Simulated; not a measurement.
# 64-atom supercell of diamond Si with displaced atoms, biaxial strain -2.4 %

Wanted: forces and gap of one displaced snapshot at several levels (PBE and r²SCAN).

Method: density functional theory, PAW datasets, plane waves.

**1. The starting cell**

64 atoms (64 Si); a = 10.605 Å, b = 10.605 Å, c = 10.866 Å, α = 90.00°, β = 90.00°, γ = 90.00°. All atoms were shaken off their sites by about 0.04 Å along each axis.

Steps to follow: (2) PBE single point at the Γ point alone, on 1 × data-centre GPU with 2 threads; (3) r²SCAN single point at the Γ point alone, on 1 × data-centre GPU with 2 threads.

**2. PBE on the given atoms**

in.yaml reads:

```yaml
crystal:
  lattice:
    - [10.604805, 0.000000, 0.000000]
    - [0.000000, 10.604805, 0.000000]
    - [0.000000, 0.000000, 10.865579]
  atoms:
    - { symbol: Si, position: [0.004498, 0.993196, 0.996095] }
    - { symbol: Si, position: [0.002456, 0.996149, 0.503574] }
    - { symbol: Si, position: [0.995936, 0.500257, 0.001947] }
    - { symbol: Si, position: [0.995527, 0.504003, 0.498568] }
    - { symbol: Si, position: [0.504987, 0.000083, 0.007616] }
    - { symbol: Si, position: [0.495123, 0.006525, 0.497968] }
    - { symbol: Si, position: [0.499903, 0.504677, 0.997389] }
    - { symbol: Si, position: [0.497052, 0.498491, 0.499700] }
    - { symbol: Si, position: [0.131969, 0.116353, 0.122758] }
    - { symbol: Si, position: [0.115200, 0.121050, 0.626732] }
    - { symbol: Si, position: [0.123946, 0.620794, 0.130432] }
    - { symbol: Si, position: [0.126856, 0.623835, 0.627338] }
    - { symbol: Si, position: [0.621592, 0.126169, 0.119938] }
    - { symbol: Si, position: [0.628694, 0.124755, 0.625954] }
    - { symbol: Si, position: [0.624634, 0.623264, 0.130292] }
    - { symbol: Si, position: [0.626832, 0.622794, 0.620032] }
    - { symbol: Si, position: [0.246444, 0.249701, 0.000521] }
    - { symbol: Si, position: [0.252705, 0.254744, 0.497176] }
    - { symbol: Si, position: [0.247528, 0.749347, 0.003470] }
    - { symbol: Si, position: [0.261613, 0.750798, 0.496834] }
    - { symbol: Si, position: [0.743949, 0.247824, 0.998283] }
    - { symbol: Si, position: [0.746235, 0.243703, 0.501723] }
    - { symbol: Si, position: [0.749338, 0.745960, 0.998395] }
    - { symbol: Si, position: [0.755498, 0.753657, 0.495888] }
    - { symbol: Si, position: [0.376234, 0.370969, 0.125494] }
    - { symbol: Si, position: [0.376959, 0.376190, 0.623448] }
    - { symbol: Si, position: [0.373623, 0.875379, 0.125619] }
    - { symbol: Si, position: [0.376095, 0.867987, 0.630133] }
    - { symbol: Si, position: [0.879007, 0.375427, 0.124284] }
    - { symbol: Si, position: [0.874339, 0.374687, 0.622538] }
    - { symbol: Si, position: [0.879007, 0.870954, 0.123781] }
    - { symbol: Si, position: [0.882820, 0.871705, 0.633476] }
    - { symbol: Si, position: [0.247015, 0.003378, 0.256331] }
    - { symbol: Si, position: [0.251825, 0.001425, 0.750414] }
    - { symbol: Si, position: [0.249580, 0.499954, 0.243422] }
    - { symbol: Si, position: [0.253139, 0.505387, 0.753917] }
    - { symbol: Si, position: [0.755943, 0.000964, 0.251692] }
    - { symbol: Si, position: [0.758423, 0.998204, 0.753761] }
    - { symbol: Si, position: [0.746559, 0.499694, 0.249207] }
    - { symbol: Si, position: [0.751600, 0.504867, 0.750234] }
    - { symbol: Si, position: [0.371872, 0.127503, 0.375230] }
    - { symbol: Si, position: [0.379626, 0.131558, 0.875532] }
    - { symbol: Si, position: [0.383864, 0.621932, 0.381501] }
    - { symbol: Si, position: [0.376225, 0.623090, 0.874051] }
    - { symbol: Si, position: [0.876941, 0.126521, 0.367424] }
    - { symbol: Si, position: [0.879669, 0.126065, 0.877579] }
    - { symbol: Si, position: [0.873189, 0.626161, 0.377452] }
    - { symbol: Si, position: [0.868804, 0.621990, 0.873494] }
    - { symbol: Si, position: [0.001992, 0.253817, 0.250654] }
    - { symbol: Si, position: [0.005720, 0.249400, 0.755026] }
    - { symbol: Si, position: [0.006599, 0.755074, 0.249726] }
    - { symbol: Si, position: [0.001423, 0.754808, 0.753123] }
    - { symbol: Si, position: [0.503450, 0.250099, 0.249462] }
    - { symbol: Si, position: [0.502474, 0.256450, 0.757070] }
    - { symbol: Si, position: [0.501315, 0.747673, 0.250821] }
    - { symbol: Si, position: [0.503624, 0.747996, 0.758499] }
    - { symbol: Si, position: [0.127663, 0.376692, 0.379336] }
    - { symbol: Si, position: [0.126797, 0.372443, 0.875223] }
    - { symbol: Si, position: [0.123594, 0.869503, 0.374986] }
    - { symbol: Si, position: [0.122200, 0.876952, 0.875307] }
    - { symbol: Si, position: [0.625876, 0.377085, 0.369317] }
    - { symbol: Si, position: [0.623264, 0.371045, 0.878420] }
    - { symbol: Si, position: [0.626477, 0.869873, 0.373411] }
    - { symbol: Si, position: [0.631793, 0.865974, 0.879259] }
kpoints:
  mp_grid: { grid: [1, 1, 1] }
hamiltonian:
  xc: pbe
scf:
  occupations: { method: fermi_dirac, width: 0.01 }
output:
  forces: true
  eigenvalues: true
  populations: true
  eigenstates: { kpoints: [[0, 0, 0]], e_range: [-6.0, 6.0], localisation: true }
```

The run is started by

```console
> dft run in.yaml --threads 2 --pin off --max-ram 19000MiB --runs-dir r --events-out ev --progress --plain --backend cuda --devices 0, --max-vram 18GiB
```

Standard output:

```text
Pseudopotentials: kind: paw
Functional definition: PBE
  parameter kappa = 0.804
  parameter beta = 0.06672455060314922
  exchange = pbe_x(kappa = kappa, mu = beta*pi^2/3)
  correlation = pbe_c(beta = beta)
Crystal: 64 atoms, lattice volume = 1221.964 Å³
Basis set: ecut = 420 eV, 23913 PW (Γ), exchange–correlation on 144×144×150 points (8 copies of the dense FFT grid, shifted against one another)
Bands: 192, of which v1, the nominal top of the filled ones, is band 128 counted from 1 (127 counted from 0)
Symmetry: 1 space group operations
Space group: P1 (ITA 1), of the structure as read, at distance tolerance 1.1e-4 Å
k-points: 1
Non-local potential: Si, projectors of the file, l = 0: 2, l = 1: 2, l = 2: 2
PAW form: soft (Blöchl's): semilocal exchange-correlation on the pseudo side does not see the compensation charge
PAW one-centre angular grid: Si, 110 points (default); XC on 64 Gauss nodes
Initial density: superposition of atomic densities (neutral atoms: chi_scale 0, normalization atom), corrected by the library's trained network
Initial wavefunctions: pseudopotential atomic-orbital guess
Functional: x = pbe(κ = 0.804, μ = 0.2195149727645171), c = pbe(β = 0.06672455060314922)
SCF iter   1: F=—  HF=-40680.055286 eV  |F-HF|=—  |Δ(HF+E_count)|=         —  Δρ=3.17e-3  dr2=1.90e-1  ethr=1.77e-3  ⟨swp⟩=6.0  Hψ=884  notcnv=0  defer=46
preconditioner: auto → Resta (q_TF=auto, 2.103 Å⁻¹)  ε∞=5.4  [insulator: Δε(μ)=0.276 eV  Ē_g=8.098 eV  σ=0.010 eV  W_gap=1.00  n_scr=186 (ndim 8)  ℏωp=17.0 eV  f_vac=0.000  D(μ)=0.00/eV (n_scr^D=0)  ε∞_Penn≈5.4]
SCF iter   2: F=—  HF=-40680.020575 eV  |F-HF|=—  |Δ(HF+E_count)|=   3.47e-2  Δρ=1.93e-3  dr2=7.40e-2  ethr=7.42e-5  ⟨swp⟩=2.0  Hψ=223  notcnv=0  defer=48
SCF iter   3: F=—  HF=-40680.002276 eV  |F-HF|=—  |Δ(HF+E_count)|=   1.83e-2  Δρ=3.21e-4  dr2=9.54e-4  ethr=2.89e-5  ⟨swp⟩=2.0  Hψ=237  notcnv=0  defer=52
SCF iter   4: F=—  HF=-40680.002234 eV  |F-HF|=—  |Δ(HF+E_count)|=   4.22e-5  Δρ=1.08e-4  dr2=1.72e-4  ethr=3.73e-7  ⟨swp⟩=2.0  Hψ=268  notcnv=0  defer=52
SCF iter   5: F=—  HF=-40680.004986 eV  |F-HF|=—  |Δ(HF+E_count)|=   2.75e-3  Δρ=2.11e-5  dr2=1.40e-5  ethr=6.72e-8  ⟨swp⟩=2.0  Hψ=268  notcnv=0  defer=52
SCF iter   6: F=—  HF=-40680.004371 eV  |F-HF|=—  |Δ(HF+E_count)|=   6.15e-4  Δρ=5.23e-6  dr2=4.28e-7  ethr=5.48e-9  ⟨swp⟩=2.0  Hψ=268  notcnv=0  defer=52
SCF iter   7: F=-40680.004371 eV  HF=-40680.004371 eV  |F-HF|=2.93e-8  |Δ(HF+E_count)|=   5.93e-7  Δρ=1.14e-6  dr2=2.37e-8  ethr=3.91e-11  ⟨swp⟩=20.0  Hψ=1575  notcnv=0
SCF 1 converged in 7 iterations: F = -40680.004371 eV  dr2 = 2.37e-8
NSCF: frozen V_eff on 1 k-points
SCF converged after 7 iterations
Free energy (F): -40680.004371 eV
Harris-Foulkes:  -40680.004371 eV  (|F-HF|=2.93e-8)
Internal energy: -40680.004368 eV  (E = F + TS)
E sigma→0 (E₀):  -40680.004370 eV
Entropy (-TS):   -0.000003 eV (-0.000 meV/atom)
Fermi energy:    7.069280 eV
--- Per-component energies (eV) ---
  E_band       = 409.630349
  E_kinetic    = 2664.691146
  E_local      = -1698.157135  (includes V_loc(G=0)·N_el)
  E_nonlocal   = 1686.846646
  E_hartree    = 476.476367
  E_xc         = -3559.450363
  E_vxc        = -3027.827811  (∫ρ·V_xc dr)
  E_paw        = -32830.183146  (= ΣΔE_a)
  E_vpaw       = -168.874709  (= ΣTr[D̂ρ^β])
  E_aug_tail   = 0.000371  (compensation charges beyond the density's cutoff)
  E_ewald      = -7420.228254
  E_smearing   = -0.000003  (= −TS)
  E_closure    = 0.000000  (closes the sum)
  Σ components = -40680.004371   (vs F -40680.004371, Δ=0.00e0)
--- Forces (eV/Å), atoms counted from 1 ---
  atom   1  Si    -0.88247873     1.00668960     1.07765222
  atom   2  Si    -0.89671638    -0.09363162    -1.04428494
  atom   3  Si     0.60999333     0.09570153    -0.74377781
  atom   4  Si     0.75196024    -0.52398455     0.51608945
  atom   5  Si    -0.90162428    -0.84440684    -1.74215297
  atom   6  Si     0.69571041    -1.33485701     0.66907808
  atom   7  Si     0.08677932    -0.98301815     0.84116675
  atom   8  Si     1.37848306    -0.67666403     0.26440272
  atom   9  Si    -1.28811613     0.93263235     0.14909334
  atom  10  Si     1.97689732     0.74837619    -0.20042845
  atom  11  Si    -0.31458782     0.74069040    -1.02823509
  atom  12  Si    -0.06220481     0.72876040    -0.52645446
  atom  13  Si     1.13945722    -0.14199162     1.65459329
  atom  14  Si    -0.87860886    -0.52384857     0.94028644
  atom  15  Si    -0.15725598     0.30290549    -1.06058254
  atom  16  Si    -0.10543621     0.70981413     0.34795318
  atom  17  Si     0.77476145    -0.24220470     0.11872547
  atom  18  Si    -0.73571881    -0.87020600     1.19940894
  atom  19  Si    -0.01853008    -0.22854500    -0.43684638
  atom  20  Si    -1.38077147    -0.56466130     0.52200026
  atom  21  Si     1.38400684     0.16741077     0.37960058
  atom  22  Si     0.80566274     0.96395128    -1.04173771
  atom  23  Si     0.56063386    -0.55349500     1.41848308
  atom  24  Si    -0.38696915    -0.05378140     1.35155635
  atom  25  Si    -0.02823461     0.52124715    -0.54515854
  atom  26  Si    -0.30094209    -0.06666463     0.90879774
  atom  27  Si    -0.03793804     0.09599566     0.68917641
  atom  28  Si     0.55252699     1.21672474    -0.06003828
  atom  29  Si    -1.25050182    -0.42406382     0.15939336
  atom  30  Si     0.10577648    -0.28597830     0.57222411
  atom  31  Si    -0.40354028     0.37168443    -0.20353568
  atom  32  Si    -1.09086076     0.57760349    -1.44990707
  atom  33  Si     0.48996125    -1.05396813    -0.28245188
  atom  34  Si    -0.03165002     0.01676559     0.02555047
  atom  35  Si     0.92178607    -0.43797891     1.68202935
  atom  36  Si    -0.45380055    -1.23696681    -0.72099533
  atom  37  Si    -0.99448806    -0.52742657    -1.05307432
  atom  38  Si    -0.75707663    -0.01441161    -0.09784230
  atom  39  Si     1.32212645     0.03534770     0.00225240
  atom  40  Si    -0.81418633    -1.58539403    -0.62502518
  atom  41  Si     0.44504112     0.46056800    -0.30933503
  atom  42  Si    -0.38523402    -1.00862977     0.45211033
  atom  43  Si    -1.21967408     0.29625458    -1.83793255
  atom  44  Si    -0.24652138     0.99390572     0.82406372
  atom  45  Si     0.32282723    -0.06314008     1.59997803
  atom  46  Si    -0.24538321    -0.01320059     0.27365336
  atom  47  Si     0.35784850     0.25668002    -1.32659956
  atom  48  Si     1.39836685     0.79566239     0.35684071
  atom  49  Si     0.85964989    -0.55536912    -0.46316027
  atom  50  Si    -1.10912409     0.35983357    -0.85242593
  atom  51  Si    -1.17595139    -1.43464212    -0.02112705
  atom  52  Si     0.40781471    -1.81611700     0.40094643
  atom  53  Si    -0.48415462    -0.28633776     0.01914103
  atom  54  Si    -0.13490791    -0.80806802    -1.74589996
  atom  55  Si    -0.34901428     0.19458544    -0.01831058
  atom  56  Si     0.19348130    -0.30735998    -1.27308998
  atom  57  Si    -0.43336920     0.70703725    -0.79868523
  atom  58  Si     0.04909960     1.13095172     0.38120388
  atom  59  Si     1.09378641     0.96320838     0.98317448
  atom  60  Si     1.56339596    -0.50526594    -0.32068662
  atom  61  Si    -0.19931073    -0.59442252     1.31222064
  atom  62  Si     0.73507113     1.86063781    -0.17132651
  atom  63  Si    -0.19038444     1.47735456     0.15757439
  atom  64  Si    -0.63764188     1.93172131    -0.24931240
  max |Σ_I F_I| component: 3.36e-6 eV/Å
--- Band table (eV) ---
  k-point 0: bands = ["-5.5417", "-4.5235", "-4.4834", "-4.4375", "-4.4041", "-4.3501", "-4.3083", "-3.5846", "-3.5572", "-3.4893", "-3.4600", "-3.4340", "-3.4010", "-3.3850", "-3.3504", "-3.3395", "-3.2914", "-3.2784", "-3.2576", "-3.1363", "-3.0901", "-3.0106", "-2.9941", "-1.3961", "-1.3622", "-1.2762", "-1.2543", "-1.2278", "-1.1870", "-1.1752", "-1.0969", "-1.0834", "-1.0539", "-1.0188", "-0.9985", "-0.9670", "-0.9249", "-0.9032", "-0.8671", "-0.8437", "-0.8382", "-0.4810", "-0.4431", "-0.3439", "-0.3246", "0.9934", "1.0693", "1.1208", "1.1609", "1.1636", "1.1806", "1.2205", "1.2585", "1.2838", "1.3070", "1.3528", "1.3904", "2.5865", "2.6031", "2.6081", "2.6278", "2.6410", "2.6571", "2.6741", "2.6873", "2.6920", "2.7148", "2.7259", "2.7468", "2.7668", "2.7935", "2.8029", "2.8157", "2.8463", "2.8643", "2.8839", "2.8864", "2.9054", "2.9270", "2.9440", "2.9868", "3.1517", "3.1845", "3.2958", "3.3265", "3.3899", "3.4322", "3.6847", "3.7467", "3.7522", "3.7908", "3.9229", "3.9343", "4.6205", "4.6649", "4.6889", "4.6995", "4.7528", "4.7643", "4.7865", "4.8486", "4.8640", "4.8751", "4.9432", "4.9920", "5.1759", "5.2094", "5.2739", "5.3048", "5.3177", "5.3492", "5.3547", "5.3736", "5.4366", "5.4545", "5.4814", "5.5021", "5.5441", "5.5704", "5.5864", "5.6275", "5.6563", "5.6969", "5.7863", "5.8154", "6.6375", "6.8842", "6.9491", "7.1894", "7.2933", "7.2999", "7.3617", "7.4822", "7.4906", "7.6807", "7.7471", "7.7908", "7.8490", "7.9591", "7.9830", "8.4181", "8.4201", "8.4532", "8.4611", "9.0075", "9.0275", "9.0456", "9.0983", "9.1170", "9.1361", "9.2122", "9.2443", "9.2977", "9.3182", "9.3518", "9.3667", "9.3966", "9.4198", "9.4694", "9.7883", "9.8140", "9.8205", "9.8748", "9.8932", "9.9047", "9.9389", "9.9900", "10.0045", "10.0491", "10.1312", "10.1523", "10.2432", "10.2831", "10.6428", "10.7283", "10.7601", "10.8624", "10.9243", "10.9683", "11.0396", "11.0712", "11.1067", "11.1103", "11.1335", "11.1594", "11.2248", "11.3811", "11.4512", "11.4821", "11.5155", "11.5401", "11.5473"]
--- Löwdin populations: 64 sites ---
  site symbol       q [e]
     0     Si      3.9626
     1     Si      3.9603
     2     Si      3.9563
     3     Si      3.9613
     4     Si      3.9624
     5     Si      3.9696
     6     Si      3.9645
     7     Si      3.9591
     8     Si      3.9660
     9     Si      3.9636
    10     Si      3.9581
    11     Si      3.9694
    12     Si      3.9620
    13     Si      3.9636
    14     Si      3.9628
    15     Si      3.9672
    16     Si      3.9614
    17     Si      3.9658
    18     Si      3.9656
    19     Si      3.9594
    20     Si      3.9612
    21     Si      3.9600
    22     Si      3.9565
    23     Si      3.9613
    24     Si      3.9718
    25     Si      3.9633
    26     Si      3.9639
    27     Si      3.9646
    28     Si      3.9601
    29     Si      3.9734
    30     Si      3.9659
    31     Si      3.9646
    32     Si      3.9644
    33     Si      3.9733
    34     Si      3.9725
    35     Si      3.9601
    36     Si      3.9717
    37     Si      3.9639
    38     Si      3.9629
    39     Si      3.9690
    40     Si      3.9529
    41     Si      3.9641
    42     Si      3.9595
    43     Si      3.9549
    44     Si      3.9593
    45     Si      3.9586
    46     Si      3.9597
    47     Si      3.9575
    48     Si      3.9630
    49     Si      3.9563
    50     Si      3.9574
    51     Si      3.9625
    52     Si      3.9570
    53     Si      3.9535
    54     Si      3.9557
    55     Si      3.9592
    56     Si      3.9585
    57     Si      3.9569
    58     Si      3.9509
    59     Si      3.9591
    60     Si      3.9599
    61     Si      3.9614
    62     Si      3.9607
    63     Si      3.9560
  spilling = 0.009531 (of n_electrons = 256.000000)
```

It took 3.8 s on 1 × data-centre GPU with 2 threads, shared host; peak host memory 1.3 GiB.

Spacing of the frontier levels at the Γ point alone: 0.24 eV (6.949 to 7.189 eV).

The states next to the gap (eigenstates.tsv), from the top filled level:

```csv
level (eV),spin,filling,atoms sharing it,main element,its share,largest atom
-0.06,both,2.00,63.1,Si,1.00,–
0.00,both,2.00,63.1,Si,1.00,–
0.24,both,0.00,62.2,Si,1.00,–
0.34,both,0.00,61.8,Si,1.00,–
0.35,both,0.00,63.1,Si,1.00,–
0.41,both,0.00,62.4,Si,1.00,–
0.53,both,0.00,62.1,Si,1.00,–
0.54,both,0.00,61.4,Si,1.00,–
```

Root-mean-square force by element: Si 1.43 eV/Å; the largest is 2.23 eV/Å.

(Continued in part 2 of 2.)
